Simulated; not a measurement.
**CH4ClGaSi: rigid scan of one bond length in Python**

A script is to give a rigid scan of one bond length; the system is CH4ClGaSi. SMILES: [Cl][Ga]1[CH2][SiH2]1.

Program: the Python package of the program. Level of theory: r2SCAN/def2-SVP. These are calculated values, not measurements.

## Step 1: Starting point

Bond lengths: Cl1–Ga2 1.696 Å, Ga2–C3 1.774 Å, Ga2–Si4 2.189 Å, C3–Si4 1.853 Å, C3–H5 1.091 Å, C3–H6 1.146 Å, Si4–H7 1.445 Å, Si4–H8 1.502 Å. Angles (14 of 15 angles, heavy atoms first): Cl1–Ga2–C3 103.1°, Cl1–Ga2–Si4 123.4°, C3–Ga2–Si4 54.5°, Ga2–C3–Si4 74.2°, Ga2–Si4–C3 51.3°, Ga2–C3–H5 157.9°, Ga2–C3–H6 90.2°, Si4–C3–H5 110.8°, Si4–C3–H6 106.6°, Ga2–Si4–H7 153.7°, Ga2–Si4–H8 96.8°, C3–Si4–H7 111.0°, C3–Si4–H8 105.6°, H5–C3–H6 108.0°.

The script holds or builds the structure itself.

## Step 2: The code

ch4clgasi_scan.py reads:

```python
"""Potential curve of CH4ClGaSi along one bond."""

from dataclasses import dataclass

import dft as az
import numpy as np


@dataclass(frozen=True)
class RunConfig:
    basis: str = "def2-SVP"
    functional: str = "r2SCAN"


settings = RunConfig()

GEOMETRY = """
Cl   -1.14230   -0.31080    2.28900
Ga    0.25550   -0.55450    1.36040
C     0.19080    0.76800    0.17910
Si    0.22910   -0.79450   -0.81560
H    -0.24000    1.58580   -0.39980
H     1.28120    1.03440    0.41090
H     0.71970   -0.54690   -2.15240
H    -1.20190   -1.23860   -0.92740
"""


def main() -> None:
    molecule = az.Crystal.molecule()
    for line in GEOMETRY.strip().splitlines():
        symbol, *xyz = line.split()
        molecule = molecule.atom(symbol, [float(v) for v in xyz])

    symbols = [site.symbol for site in molecule.cartesian_sites]
    start = np.array([site.position_ang for site in molecule.cartesian_sites])
    axis = (start[7] - start[3]) / np.linalg.norm(start[7] - start[3])
    moving = [7]
    lengths, energies = [1.28, 1.38, 1.5, 1.65, 1.88, 2.25, 2.7, 3.31], []
    for length in lengths:
        xyz = start.copy()
        xyz[moving] += (length - np.linalg.norm(start[7] - start[3])) * axis
        point = az.Crystal.molecule()
        for symbol, place in zip(symbols, xyz):
            point = point.atom(symbol, place.tolist())
        job = (
            point.calculation()
            .basis(gaussian=settings.basis)
            .functional(settings.functional)
        )
        rep = job.run().report
        energies.append(rep["free_energy_ev"])
        print(f"r = {length:6.3f} A  E = {energies[-1]:.5f} eV  <S^2> = {abs(rep['mean_field']['state']['spin_squared']):.3f}")

    print("energy above the lowest point (eV):", [round(e - min(energies), 3) for e in energies])


if __name__ == "__main__":
    main()
```

## Step 3: The input behind the calls

The package turns the script's settings into the engine's input (first run):

```yaml
crystal:
  periodic: [false, false, false]
  atoms:
    - { symbol: Cl, position_ang: [-1.1423, -0.3108, 2.289] }
    - { symbol: Ga, position_ang: [0.2555, -0.5545, 1.3604] }
    - { symbol: C, position_ang: [0.1908, 0.768, 0.1791] }
    - { symbol: Si, position_ang: [0.2291, -0.7945, -0.8156] }
    - { symbol: H, position_ang: [-0.24, 1.5858, -0.3998] }
    - { symbol: H, position_ang: [1.2812, 1.0344, 0.4109] }
    - { symbol: H, position_ang: [0.7197, -0.5469, -2.1524] }
    - { symbol: H, position_ang: [-0.9899939105598448, -1.172836551837615, -0.9108443740046056] }
basis:
  gaussian:
    orbitals: def2-SVP
hamiltonian:
  xc: r2scan
```

## Step 4: Running it

Started as:

```
> python ch4clgasi_scan.py
```

Log:

```text
r =  1.280 A  E = -73857.83562 eV  <S^2> = 0.000
r =  1.380 A  E = -73858.27426 eV  <S^2> = 0.000
r =  1.500 A  E = -73858.42727 eV  <S^2> = 0.000
r =  1.650 A  E = -73858.27820 eV  <S^2> = 0.000
r =  1.880 A  E = -73857.70636 eV  <S^2> = 0.000
r =  2.250 A  E = -73856.58747 eV  <S^2> = 0.000
r =  2.700 A  E = -73855.42389 eV  <S^2> = 0.000
r =  3.310 A  E = -73854.37013 eV  <S^2> = 0.000
energy above the lowest point (eV): [0.592, 0.153, 0.0, 0.149, 0.721, 1.84, 3.003, 4.057]
```

It took 63 s on 1 thread of Arm Neoverse V2, shared host; peak memory 0.23 GiB.

## Step 5: Inputs of later runs

The engine's inputs for some of the other runs:

Run 2, against run 1:

```diff
@@ -11 +11 @@
-    - { symbol: H, position_ang: [-0.9899939105598448, -1.172836551837615, -0.9108443740046056] }
+    - { symbol: H, position_ang: [-1.0852356223223325, -1.2023940949499285, -0.9182853407237155] }
```

Run 6, against run 1:

```diff
@@ -11 +11 @@
-    - { symbol: H, position_ang: [-0.9899939105598448, -1.172836551837615, -0.9108443740046056] }
+    - { symbol: H, position_ang: [-1.913838514655977, -1.4595447200270575, -0.9830217511799708] }
```

Run 7, against run 1:

```diff
@@ -11 +11 @@
-    - { symbol: H, position_ang: [-0.9899939105598448, -1.172836551837615, -0.9108443740046056] }
+    - { symbol: H, position_ang: [-2.342426217587173, -1.5925536640324691, -1.016506101415965] }
```

## Step 6: What each run gave

The 8 runs, in the order started:

```
run  distance (Å)  energy from run 3 (eV)  SCF cycles  CPU time (s)
  1          1.28                  0.5916          20           7.8
  2          1.38                  0.1530          19           6.7
  3          1.50                  0.0000          19           6.4
  4          1.65                  0.1491          19           7.7
  5          1.88                  0.7209          20           7.8
  6          2.25                  1.8398          20           7.1
  7          2.70                  3.0034          22           7.2
  8          3.31                  4.0571          29            12
```

## Step 7: What came out

| quantity | value |
| --- | --- |
| runs compared | 8 |
| range of energy | 4.057 eV |
| lowest point, distance (Å) | 1.50 |

In words: The lowest point, at 1.50, lies inside the range. The ends stand 0.592 and 4.06 eV above it. The distance scanned is the script's pair 3, 7. Notes:
- The rest of the molecule is held rigid at a force-field or estimated start geometry, and the basis set is modest; single-reference methods fail as a bond breaks.
- The orbitals are restricted, so S² is zero by construction.
- Toward dissociation an unrestricted state can lie under the restricted one, by tenths of an eV for polar bonds under a functional and by 1 to 2 eV or more for others.
